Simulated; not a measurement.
**MnClO3 (MnO3Cl) at B3LYP/6-31G(d) (Cartesian functions)**

Aim: the energy change on altering one bond length of MnClO3 (MnO3Cl) at B3LYP/6-31G* (Cartesian functions), from 2 runs. 

The results are computed with an electronic-structure code.

10 further runs of the same task are left out: 9 that didn't finish, 1 set aside as unsound or not needed. Runs told in other sessions of the task aren't counted.

### Step 1. The molecule

MnClO3 has 5 atoms, charge 0, and is taken as a singlet. As SMILES, `[O]=[Mn](=[O])(=[O])[Cl]`. The coordinates come from a PBE0-D4/def2-TZVP relaxation.

Bond lengths: O1–Mn2 1.542 Å, Mn2–O3 1.542 Å, Mn2–O4 1.542 Å, Mn2–Cl5 2.101 Å. Angles: O1–Mn2–O3 111.4°, O1–Mn2–O4 111.4°, O1–Mn2–Cl5 107.5°, O3–Mn2–O4 111.4°, O3–Mn2–Cl5 107.5°, O4–Mn2–Cl5 107.5°.

### Step 2. A single-point energy at B3LYP/6-31G(d) (Cartesian functions)

File run.yaml:

```yaml
crystal:
  periodic: [false, false, false]
  atoms:
    - symbol: O
      position_ang: [-0.552170, -0.393040, 1.439090]
    - symbol: Mn
      position_ang: [-0.001390, -0.140740, 0.020900]
    - symbol: O
      position_ang: [1.449920, -0.643810, -0.116550]
    - symbol: O
      position_ang: [-0.915550, -0.759800, -1.055840]
    - symbol: Cl
      position_ang: [0.019200, 1.937370, -0.287600]
basis:
  gaussian:
    orbitals: "6-31G*"
hamiltonian:
  xc: {name: B3LYP}
accuracy: high
output: {orbitals: {seedname: orbitals}}
```

Launch:

```
$ dft run run.yaml --threads 1 --pin off --max-ram 3480MiB --events-out events.jsonl --progress --plain --runs-dir runs
```

What it wrote:

```text
Warning: RAYON_NUM_THREADS=1 ignored (pool sized by the plan → 1); use --threads N
Functional definition: B3LYP
  name "B3LYP"
  parameter a0 = 0.2
  parameter ax = 0.72
  parameter ac = 0.81
  exchange = (1 - a0 - ax)*slater_x + ax*b88_x + a0*exact_x
  correlation = (1 - ac)*vwn_rpa_c + ac*lyp_c
2068 factors; integrals over basis functions are off by at most 3.7e-9 eV
mean field evaluation 1: about -49935.2164 eV, gradient 1.8e2 eV
mean field evaluation 2: about -49420.4844 eV, gradient 5.4e2 eV
mean field evaluation 4: about -49944.5996 eV, gradient 1.8e2 eV
mean field evaluation 8: about -49970.5624 eV, gradient 8.9e1 eV
mean field evaluation 16: about -49980.1653 eV, gradient 1.7e-8 eV
mean field -49980.16529091 eV, -1836.7371966681 hartree, gradient 9.1e-8 eV, S^2 0.000000; 0 other end points of the search recorded, 0 dependent functions left out
reference -49980.16533094 eV, -1836.7371981394 hartree; 33, 33 occupied and 67, 67 virtual orbitals, 2068 factors
Total energy: -49980.16533094 eV, -1836.7371981394 hartree
```

Wall time 16 s (1 thread of Arm Neoverse V2, shared host); peak memory 0.39 GiB.

### Step 3. The distorted shape, same level

File job.yaml:

```yaml
crystal:
  periodic: [false, false, false]
  atoms:
    - {symbol: O, position_ang: [-0.717398, -0.468727, 1.864532]}
    - {symbol: Mn, position_ang: [-0.001390, -0.140740, 0.020900]}
    - {symbol: O, position_ang: [1.449920, -0.643810, -0.116550]}
    - {symbol: O, position_ang: [-0.915550, -0.759800, -1.055840]}
    - {symbol: Cl, position_ang: [0.019200, 1.937370, -0.287600]}
basis:
  gaussian:
    orbitals: "6-31G*"
output: {orbitals: {seedname: orbitals}}
hamiltonian:
  xc: {name: B3LYP}
accuracy: high
```

Launch:

```
$ dft run job.yaml --threads 1 --pin off --max-ram 3480MiB --events-out events.jsonl --progress --plain --runs-dir runs
```

What it wrote:

```text
Warning: RAYON_NUM_THREADS=1 ignored (pool sized by the plan → 1); use --threads N
[... 7 set-up lines as earlier in the session ...]
2030 factors; integrals over basis functions are off by at most 3.8e-9 eV
mean field evaluation 1: about -49915.3495 eV, gradient 1.9e2 eV
mean field evaluation 2: about -49279.3817 eV, gradient 5.6e2 eV
mean field evaluation 4: about -49696.4669 eV, gradient 3.3e2 eV
mean field evaluation 8: about -49977.5961 eV, gradient 1.2e0 eV
mean field evaluation 16: about -49977.7166 eV, gradient 1.4e-8 eV
mean field -49977.71659059 eV, -1836.6472085912 hartree, gradient 9.8e-8 eV, S^2 0.000000; 0 other end points of the search recorded, 0 dependent functions left out
reference -49977.71663100 eV, -1836.6472100761 hartree; 33, 33 occupied and 67, 67 virtual orbitals, 2030 factors
Total energy: -49977.71663100 eV, -1836.6472100761 hartree
```

Wall time 15 s (1 thread of Arm Neoverse V2, shared host); peak memory 0.38 GiB.

### Step 4. Outcome

At B3LYP/6-31G* (Cartesian functions):

```
                                                          quantity           value
                                         first shape: total energy  -1836.73720 Eh
                                          first shape: HOMO energy        -9.55 eV
                                          first shape: LUMO energy        -5.52 eV
                                        first shape: HOMO–LUMO gap         4.03 eV
                                     distorted shape: total energy  -1836.64721 Eh
                                      distorted shape: HOMO energy        -8.86 eV
                                      distorted shape: LUMO energy        -6.40 eV
                                    distorted shape: HOMO–LUMO gap         2.45 eV
energy change with the O1–Mn2 bond stretched from 1.542 to 2.005 Å        2.449 eV
```

What this shows: With the O1–Mn2 bond stretched from 1.542 to 2.005 Å the energy rises by 2.45 eV (236 kJ/mol). The first shape isn't relaxed at this level, so the change isn't measured from a minimum.
